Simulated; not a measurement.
# P3Ir: a trial structure relaxed, part 3 of 3

Aim: relax P3Ir from this start, ScCl3 type (R-3, No. 148), and see where it ends.

DFT PBE, scalar-relativistic, plane waves, PAW. The steps go on from the part before.

## Step 4: Full relaxation

Input file input.yaml:

```yaml
crystal:
  lattice:
    - [3.2963719113, 1.9031612103, 4.1671306416]
    - [-3.2963719113, 1.9031612103, 4.1671306416]
    - [0.0, -3.8063224207, 4.1671306416]
  atoms:
    - { symbol: P, position: [0.1374365689, 0.5377151912, 0.6531119794] }
    - { symbol: P, position: [0.6531119794, 0.1374365689, 0.5377151912] }
    - { symbol: P, position: [0.5377151912, 0.6531119794, 0.1374365689] }
    - { symbol: P, position: [0.8625634311, 0.4622848088, 0.3468880206] }
    - { symbol: P, position: [0.3468880206, 0.8625634311, 0.4622848088] }
    - { symbol: P, position: [0.4622848088, 0.3468880206, 0.8625634311] }
    - { symbol: Ir, position: [0.3182895288, 0.3182895288, 0.3182895288] }
    - { symbol: Ir, position: [0.6817104712, 0.6817104712, 0.6817104712] }
basis:
  ecutwfc: 420
kpoints:
  mp_grid: { grid: [6, 6, 6] }
hamiltonian:
  xc: pbe
scf:
  occupations: { method: gaussian, width: 0.02 }
output:
  forces: true
  stress: true
  eigenvalues: true
relax:
  adjacent_minimum: "off"
  f_tol: 0.01
  max_steps: 80
  cell: { stress_tol: 0.05 }
```

Command:

```sh
$ dft run input.yaml --threads 1 --pin off --max-ram 2560MiB --backend cpu --events-out ev --progress --plain --runs-dir out
```

Standard output:

```text
Warning: RAYON_NUM_THREADS=1 ignored (pool sized by the plan → 1); use --threads N
Engine: dft, aarch64-unknown-linux-gnu
Pseudopotentials: kind: paw
Pseudopotential: P, paw, valence charge 5, recommended cutoff 420 eV (normal), P.paw
Pseudopotential: Ir, paw, valence charge 17, recommended cutoff 420 eV (normal), Ir.paw
Functional definition: PBE
  parameter kappa = 0.804
  parameter beta = 0.06672455060314922
  exchange = pbe_x(kappa = kappa, mu = beta*pi^2/3)
  correlation = pbe_c(beta = beta)
Crystal: 8 atoms, lattice volume = 156.856 Å³
Basis set: ecut = 420 eV, 3037 PW (Γ), exchange–correlation on 80×80×80 points (8 copies of the dense FFT grid, shifted against one another)
Bands: 40, of which v1, the nominal top of the filled ones, is band 32 counted from 1 (31 counted from 0)
Symmetry: 6 space group operations
Space group: R-3 (ITA 148), of the structure as read, at distance tolerance 5.4e-5 Å
k-points: 40 of 216
Non-local potential: P, projectors of the file, l = 0: 2, l = 1: 2, l = 2: 2
Non-local potential: Ir, projectors of the file, l = 0: 3, l = 1: 2, l = 2: 2, l = 3: 1
PAW form: soft (Blöchl's): semilocal exchange-correlation on the pseudo side does not see the compensation charge
PAW one-centre angular grid: P, 110 points (default); XC on 64 Gauss nodes
PAW one-centre angular grid: Ir, 590 points (default); XC on 64 Gauss nodes
Initial density: superposition of atomic densities (neutral atoms: chi_scale 0, normalization atom), corrected by the library's trained network
Initial wavefunctions: pseudopotential atomic-orbital guess
Functional: x = pbe(κ = 0.804, μ = 0.2195149727645171), c = pbe(β = 0.06672455060314922)
SCF iter   1: F=—  HF=-28406.412251 eV  |F-HF|=—  |Δ(HF+E_count)|=         —  Δρ=8.24e-3  dr2=7.58e-2  ethr=1.77e-3  ⟨swp⟩=9.9  Hψ=8311  notcnv=0  defer=1
preconditioner: auto → Resta (q_TF=auto, 2.350 Å⁻¹)  ε∞=7.7  [insulator: Δε(μ)=0.616 eV  Ē_g=7.937 eV  σ=0.020 eV  W_gap=1.00  n_scr=32 (ndim 8)  ℏωp=20.5 eV  f_vac=0.100  D(μ)=0.00/eV (n_scr^D=0)  ε∞_Penn≈7.7]
SCF iter   2: F=—  HF=-28406.404243 eV  |F-HF|=—  |Δ(HF+E_count)|=   8.01e-3  Δρ=4.28e-3  dr2=2.62e-2  ethr=1.18e-4  ⟨swp⟩=2.2  Hψ=2271  notcnv=0  defer=125
SCF iter   3: F=—  HF=-28406.402784 eV  |F-HF|=—  |Δ(HF+E_count)|=   1.46e-3  Δρ=1.59e-3  dr2=6.87e-3  ethr=4.10e-5  ⟨swp⟩=2.0  Hψ=2375  notcnv=0  defer=125
SCF iter   4: F=—  HF=-28406.402637 eV  |F-HF|=—  |Δ(HF+E_count)|=   1.47e-4  Δρ=5.76e-4  dr2=1.55e-3  ethr=1.07e-5  ⟨swp⟩=2.0  Hψ=2298  notcnv=0  defer=125
SCF iter   5: F=—  HF=-28406.403541 eV  |F-HF|=—  |Δ(HF+E_count)|=   9.05e-4  Δρ=2.96e-4  dr2=2.84e-4  ethr=2.42e-6  ⟨swp⟩=2.0  Hψ=2364  notcnv=0  defer=125
SCF iter   6: F=—  HF=-28406.403748 eV  |F-HF|=—  |Δ(HF+E_count)|=   2.06e-4  Δρ=1.09e-4  dr2=3.21e-5  ethr=4.44e-7  ⟨swp⟩=2.0  Hψ=2231  notcnv=0  defer=125
SCF iter   7: F=—  HF=-28406.403801 eV  |F-HF|=—  |Δ(HF+E_count)|=   5.32e-5  Δρ=2.20e-5  dr2=1.02e-6  ethr=5.02e-8  ⟨swp⟩=2.1  Hψ=2413  notcnv=0  defer=125
SCF iter   8: F=-28406.403804 eV  HF=-28406.403804 eV  |F-HF|=2.24e-7  |Δ(HF+E_count)|=   3.36e-6  Δρ=5.69e-6  dr2=5.93e-8  ethr=1.56e-10  ⟨swp⟩=10.7  Hψ=8964  notcnv=0
SCF 1 converged in 8 iterations: F = -28406.403804 eV  dr2 = 5.93e-8
relax step   1: F+E_penalty+E_count = -28406.40380432 eV  Δ(F+E_penalty+E_count) = +0.000e0 eV  max|allowed force component| = 1.860e-2 eV/Å  Δτ_max = 0.0000 Å  P = -0.091 GPa  Ω = 156.856 Å³  (8 SCF iters, dr2 threshold 1.00e-7 eV, accepted)
Crystal: 8 atoms, lattice volume = 156.755 Å³
Initial density: handed on by an earlier stage of this run
Initial wavefunctions: those handed on with the density
iter 1 solved again at ethr=5.71e-8 eV; its pass at ethr=3.10e-3 eV (dr2=3.65e-5 eV) is discarded
SCF iter   1: F=—  HF=-28406.403946 eV  |F-HF|=—  |Δ(HF+E_count)|=         —  Δρ=2.43e-4  dr2=3.79e-5  ethr=5.71e-8  ⟨swp⟩=3.0  Hψ=8321  notcnv=0
preconditioner: auto → Resta (q_TF=auto, 2.350 Å⁻¹)  ε∞=7.7  [insulator: Δε(μ)=0.587 eV  Ē_g=7.932 eV  σ=0.020 eV  W_gap=1.00  n_scr=32 (ndim 8)  ℏωp=20.5 eV  f_vac=0.105  D(μ)=0.00/eV (n_scr^D=0)  ε∞_Penn≈7.7]
SCF iter   2: F=—  HF=-28406.403937 eV  |F-HF|=—  |Δ(HF+E_count)|=   9.10e-6  Δρ=1.32e-4  dr2=1.23e-5  ethr=5.71e-8  ⟨swp⟩=1.0  Hψ=1600  notcnv=0
SCF iter   3: F=—  HF=-28406.403932 eV  |F-HF|=—  |Δ(HF+E_count)|=   4.76e-6  Δρ=4.08e-5  dr2=4.19e-6  ethr=1.92e-8  ⟨swp⟩=2.3  Hψ=2340  notcnv=0
SCF iter   4: F=—  HF=-28406.403932 eV  |F-HF|=—  |Δ(HF+E_count)|=   6.29e-7  Δρ=9.00e-6  dr2=1.87e-7  ethr=6.55e-9  ⟨swp⟩=2.0  Hψ=2165  notcnv=0
SCF iter   5: F=-28406.403932 eV  HF=-28406.403932 eV  |F-HF|=1.43e-8  |Δ(HF+E_count)|=   4.55e-8  Δρ=2.08e-6  dr2=2.04e-8  ethr=5.67e-11  ⟨swp⟩=6.3  Hψ=7002  notcnv=0
SCF 2 converged in 5 iterations: F = -28406.403932 eV  dr2 = 2.04e-8
relax step   2: F+E_penalty+E_count = -28406.40393157 eV  Δ(F+E_penalty+E_count) = -1.272e-4 eV  max|allowed force component| = 7.188e-3 eV/Å  Δτ_max = 0.0017 Å  P = +0.017 GPa  Ω = 156.755 Å³  energy of the carried Pulay correction = +2.058e-5 eV  (5 SCF iters, dr2 threshold 3.63e-8 eV, accepted)
Initial wavefunctions: pseudopotential atomic-orbital guess (no wavefunctions were taken with the density)
iter 1 solved again at ethr=6.06e-7 eV; its pass at ethr=3.10e-3 eV (dr2=3.88e-4 eV) is discarded
SCF iter   1: F=—  HF=-28406.403923 eV  |F-HF|=—  |Δ(HF+E_count)|=         —  Δρ=2.47e-6  dr2=1.80e-8  ethr=6.06e-7  ⟨swp⟩=3.4  Hψ=12655  notcnv=0
eigensolver tolerance schedule: the retry pair's looser diagonalisation over-reported the residual by 21535.65 of it (diagonalisation noise at an unbounded share of the residual, at the tolerance the schedule requests for it); recorded, not acted on — ethr = c·dr2/N_el stays at c = 1.0e-1
SCF iter   2: F=—  HF=-28406.403914 eV  |F-HF|=—  |Δ(HF+E_count)|=   9.61e-6  Δρ=1.66e-6  dr2=1.38e-8  ethr=2.81e-11  ⟨swp⟩=4.0  Hψ=4506  notcnv=0
SCF iter   3: F=—  HF=-28406.403914 eV  |F-HF|=—  |Δ(HF+E_count)|=   7.68e-9  Δρ=1.01e-6  dr2=4.03e-9  ethr=2.15e-11  ⟨swp⟩=2.3  Hψ=2314  notcnv=0
SCF iter   4: F=—  HF=-28406.403914 eV  |F-HF|=—  |Δ(HF+E_count)|=   3.61e-9  Δρ=9.25e-7  dr2=1.59e-9  ethr=6.29e-12  ⟨swp⟩=2.0  Hψ=2427  notcnv=0
SCF iter   5: F=—  HF=-28406.403914 eV  |F-HF|=—  |Δ(HF+E_count)|=  9.46e-11  Δρ=4.48e-7  dr2=2.63e-10  ethr=2.49e-12  ⟨swp⟩=2.0  Hψ=2122  notcnv=0
SCF iter   6: F=-28406.403914 eV  HF=-28406.403914 eV  |F-HF|=1.82e-11  |Δ(HF+E_count)|=  7.64e-11  Δρ=9.86e-8  dr2=1.76e-11  ethr=1.00e-12  ⟨swp⟩=4.4  Hψ=7094  notcnv=0
SCF 3 converged in 6 iterations: F = -28406.403914 eV  dr2 = 1.76e-11
relax step   3: F+E_penalty+E_count = -28406.40391369 eV  Δ(F+E_penalty+E_count) = +1.788e-5 eV  max|allowed force component| = 7.214e-3 eV/Å  Δτ_max = 0.0000 Å  P = +0.017 GPa  Ω = 156.755 Å³  stress off target by 4.02e-2 GPa  SCF on the basis re-selected at this cell (its energy is not comparable with the rows above)  (6 SCF iters)
basis re-selected at this cell: Δ(F+E_penalty+E_count) = +1.788e-5 eV, ΔP = -0.000 GPa vs the last step (what re-selecting the basis moved, of the pressure what is left beyond the Pulay correction that the steps carried, after the strain that the cell walked since its last selection, with what the two solves' SCF thresholds leave and, on support functions, any second-order correction that the steps lacked; it is no measure of the basis error at this ecutwfc). This SCF's stress stands 4.02e-2 GPa from its target on what of the cell is left free (relax.cell.stress_tol is 5.00e-2 GPa) and its largest allowed force component is 7.21e-3 eV/Å (relax.f_tol is 1.00e-2 eV/Å): within both
SCF converged after 6 iterations
Free energy (F): -28406.403914 eV
Harris-Foulkes:  -28406.403914 eV  (|F-HF|=1.82e-11)
Internal energy: -28406.403914 eV  (E = F + TS)
E sigma→0 (E₀):  -28406.403914 eV
Fermi energy:    9.821459 eV
--- Per-component energies (eV) ---
  E_band       = -621.030884
  E_kinetic    = 1674.254768
  E_local      = -5875.555641  (includes V_loc(G=0)·N_el)
  E_nonlocal   = 343.877667
  E_hartree    = 2356.699110
  E_xc         = -907.373341
  E_vxc        = -968.177459  (∫ρ·V_xc dr)
  E_paw        = -21862.400954  (= ΣΔE_a)
  E_vpaw       = -508.828813  (= ΣTr[D̂ρ^β])
  E_aug_tail   = 0.000152  (compensation charges beyond the density's cutoff)
  E_ewald      = -4135.905674
  E_smearing   = -0.000000  (= −TS)
  E_closure    = 0.000000  (closes the sum)
  Σ components = -28406.403914   (vs F -28406.403914, Δ=0.00e0)
--- Forces (eV/Å), atoms counted from 1 ---
  atom   1  P     -0.00245742     0.00065294    -0.00483629
  atom   2  P      0.00066324    -0.00245466    -0.00483629
  atom   3  P      0.00179418     0.00180172    -0.00483629
  atom   4  P      0.00245742    -0.00065294     0.00483629
  atom   5  P     -0.00066324     0.00245466     0.00483629
  atom   6  P     -0.00179418    -0.00180172     0.00483629
  atom   7  Ir    -0.00000000     0.00000000    -0.00721434
  atom   8  Ir     0.00000000    -0.00000000     0.00721434
  max |Σ_I F_I| component: 4.68e-17 eV/Å
--- Stress (GPa, compression-positive) ---
        0.004907       0.000000       0.000000
       -0.000000       0.004907      -0.000000
        0.000000      -0.000000       0.040184
  P = ⅓ Tr σ = 0.0167 GPa (0.167 kbar)
--- Band table (eV; the first three rows and the last of 40) ---
  k-point 0: bands = ["-82.9494", "-82.9494", "-39.8756", "-39.8748", "-39.8661", "-39.8661", "-39.8592", "-39.8592", "-5.3722", "-2.3780", "-2.3780", "-0.6805", "-0.6805", "1.8865", "2.0830", "3.2332", "3.2332", "3.2339", "4.7520", "4.7520", "4.9567", "5.7301", "5.7301", "6.2928", "6.2928", "6.7091", "7.2069", "7.3107", "7.5972", "7.5972", "7.6482", "7.6482", "11.2779", "11.3673", "11.3673", "11.5981", "11.5981", "11.8237", "13.6955", "13.6955"]
  k-point 1: bands = ["-82.9494", "-82.9494", "-39.8755", "-39.8749", "-39.8662", "-39.8658", "-39.8596", "-39.8592", "-5.2856", "-2.5538", "-2.4037", "-0.6571", "-0.6274", "1.3736", "2.5205", "3.2008", "3.2808", "3.5590", "4.3677", "4.8329", "5.2281", "5.6695", "5.8410", "6.1914", "6.3009", "6.4636", "6.8913", "7.0939", "7.4929", "7.7561", "7.9780", "8.1470", "10.8109", "11.0137", "11.4109", "11.7146", "12.0629", "12.2869", "12.9715", "13.7090"]
  k-point 2: bands = ["-82.9494", "-82.9494", "-39.8754", "-39.8750", "-39.8664", "-39.8648", "-39.8606", "-39.8590", "-5.0771", "-2.9408", "-2.4523", "-0.6020", "-0.4465", "0.7906", "2.9435", "3.3636", "3.4054", "3.9049", "4.1453", "4.8794", "5.1022", "5.5962", "5.7005", "6.0482", "6.2638", "6.4986", "6.7686", "6.9863", "7.3473", "8.0926", "8.3833", "8.6317", "10.4198", "10.7806", "11.3435", "11.4535", "11.9713", "12.7254", "12.9002", "13.8640"]
  k-point 39: bands = ["-82.9494", "-82.9494", "-39.8760", "-39.8744", "-39.8662", "-39.8662", "-39.8592", "-39.8592", "-4.4436", "-2.7730", "-2.7730", "-1.8973", "0.2598", "0.2598", "2.0993", "3.4105", "3.4105", "3.6811", "3.6811", "4.9655", "4.9655", "5.5506", "5.9291", "6.2611", "6.2611", "6.9800", "7.3932", "8.1246", "8.1246", "9.0614", "9.0614", "9.1412", "11.3848", "11.3848", "11.5414", "11.8433", "11.8433", "12.1217", "13.2137", "13.2399"]
--- Relaxed structure (2 steps of the walk, 2 accepted, 1 SCFs on fresh bases) ---
  F+E_penalty+E_count = -28406.40391369 eV   max|allowed force component| = 7.214e-3 eV/Å   (the final SCF, on the basis selected at the relaxed cell)
  cell:  # Å, volume = 156.7546 Å³
    - [3.295946514066669, 1.9029156071143394, 4.165522338240176]
    - [-3.295946514066669, 1.9029156071143394, 4.165522338240176]
    - [7.904240491217004e-22, -3.8058312142786597, 4.165522338217344]
  atoms:
    - { symbol: P, position: [0.13724540944026192, 0.5379935491228862, 0.6529868437368821] }
    - { symbol: P, position: [0.6529868437368821, 0.13724540944026187, 0.5379935491228861] }
    - { symbol: P, position: [0.5379935491228862, 0.6529868437368822, 0.1372454094402618] }
    - { symbol: P, position: [0.862754590559738, 0.4620064508771138, 0.34701315626311796] }
    - { symbol: P, position: [0.3470131562631179, 0.8627545905597381, 0.4620064508771138] }
    - { symbol: P, position: [0.4620064508771138, 0.34701315626311785, 0.8627545905597382] }
    - { symbol: Ir, position: [0.3184074658366282, 0.3184074658366282, 0.31840746583662816] }
    - { symbol: Ir, position: [0.6815925341633718, 0.6815925341633718, 0.6815925341633718] }
```

It took 56 s on 1 thread of Arm Neoverse V1, shared host; peak memory 0.5 GiB.

The steps of the relaxation:

| step | E - E(step 1) (eV/cell) | largest force component (eV/Å) | pressure (GPa) | volume (Å³) |
| --- | --- | --- | --- | --- |
| 1 | 0.0000 | 0.0186 | -0.09 | 156.86 |
| 2 | -0.0001 | 0.0072 | 0.02 | 156.75 |
| 3 | -0.0001 | 0.0072 | 0.02 | 156.75 |

Step 1 is the start. Step 3 repeats the geometry before it on a plane-wave basis chosen anew for that cell, so its energy need not be comparable with the rows above.

Lengths and angles in the start's conventional setting:

|  | before | after | change |
| --- | --- | --- | --- |
| a (Å) | 6.593 | 6.592 | 0.0 % |
| b (Å) | 6.593 | 6.592 | 0.0 % |
| c (Å) | 12.501 | 12.497 | 0.0 % |
| volume (Å³/atom) | 19.61 | 19.59 | -0.1 % |
| shortest distance (Å) | 2.287 | 2.288 | 0.0 % |
| space group (0.01 Å) | R-3 | R-3 | same |

Forces and stress were held to the start's 6 operations: a distortion of lower symmetry was not tested.

## Step 5: Variant: occupations.width 0.3, n_extra_bands 8

Input file input.yaml:

```yaml
crystal:
  lattice:
    - [3.2959465141, 1.9029156071, 4.1655223382]
    - [-3.2959465141, 1.9029156071, 4.1655223382]
    - [0.0, -3.8058312143, 4.1655223382]
  atoms:
    - { symbol: P, position: [0.1372454094, 0.5379935491, 0.6529868437] }
    - { symbol: P, position: [0.6529868437, 0.1372454094, 0.5379935491] }
    - { symbol: P, position: [0.5379935491, 0.6529868437, 0.1372454094] }
    - { symbol: P, position: [0.8627545906, 0.4620064509, 0.3470131563] }
    - { symbol: P, position: [0.3470131563, 0.8627545906, 0.4620064509] }
    - { symbol: P, position: [0.4620064509, 0.3470131563, 0.8627545906] }
    - { symbol: Ir, position: [0.3184074658, 0.3184074658, 0.3184074658] }
    - { symbol: Ir, position: [0.6815925342, 0.6815925342, 0.6815925342] }
basis:
  ecutwfc: 420
kpoints:
  mp_grid: { grid: [6, 6, 6] }
hamiltonian:
  xc: pbe
scf:
  occupations: { method: gaussian, width: 0.3 }
  n_extra_bands: 8
output:
  forces: true
  eigenvalues: true
  stress: true
```

Command:

```sh
$ dft run input.yaml --threads 1 --pin off --max-ram 2560MiB --backend cpu --events-out ev --progress --plain --runs-dir out
```

Standard output, cut to the lines that bear on the results:

```text
Warning: RAYON_NUM_THREADS=1 ignored (pool sized by the plan → 1); use --threads N
scf.n_extra_bands = 8 over 32 filled bands (N_el = 64.0): the run solves 40 bands
[...]
[... 4 set-up lines as earlier in the session ...]
[...]
Crystal: 8 atoms, lattice volume = 156.755 Å³
[...]
  atom   5  P     -0.00740119     0.00610678     0.00880139
  atom   6  P     -0.00158804    -0.00946301     0.00880139
  atom   7  Ir    -0.00000000     0.00000000    -0.00354592
  atom   8  Ir     0.00000000    -0.00000000     0.00354592
[...]
--- Stress (GPa, compression-positive) ---
        0.042035       0.000000       0.000000
       -0.000000       0.042035       0.000000
        0.000000       0.000000       0.032817
  P = ⅓ Tr σ = 0.0390 GPa (0.390 kbar)
--- Band table (eV; the first three rows and the last of 40) ---
[...]
```

It took 18 s on 1 thread of Arm Neoverse V1, shared host; peak memory 0.46 GiB.

| run | ending | energy change | pressure (GPa) | gap (eV) | force (eV/Å) | cycles | time |
| --- | --- | --- | --- | --- | --- | --- | --- |
| step 4 | converged | 0 | 0.0 | 0.59 | 0.01 | - | 56 s |
| variant | converged | +0.6 meV/atom (σ→0) | 0.0 | 0.59 | 0.01 | 8 | 18 s |

Changing the smearing moves the energy by +0.6 meV/atom (σ→0 values).

## Step 6: Results

This closing draws on all 3 parts. Changes of volume or cell count from the first structure of part 1.

Formation energies count from the elements, computed with the same settings in runs not shown here.

```
                          quantity                                                                        value
               cell (conventional)  a = 6.592 Å, b = 6.592 Å, c = 12.497 Å, α = 90.00°, β = 90.00°, γ = 120.00°
                       space group                                                                R-3 (No. 148)
                            volume                                                                19.59 Å³/atom
                   gap on the mesh                                                                      0.59 eV
formation energy from the elements                                                               -0.217 eV/atom
```

**Reading.** The space group stayed R-3, and from the first guess the volume went from 16.86 to 19.59 Å³/atom. With -0.22 eV/atom it lies under the elements, which doesn't yet make it stable against other compounds of them. Spin-orbit coupling is left out, which matters for the bands of Ir.

These are semilocal Kohn-Sham gaps, which aren't the measured quantity. Such gaps usually fall short of the measured ones.
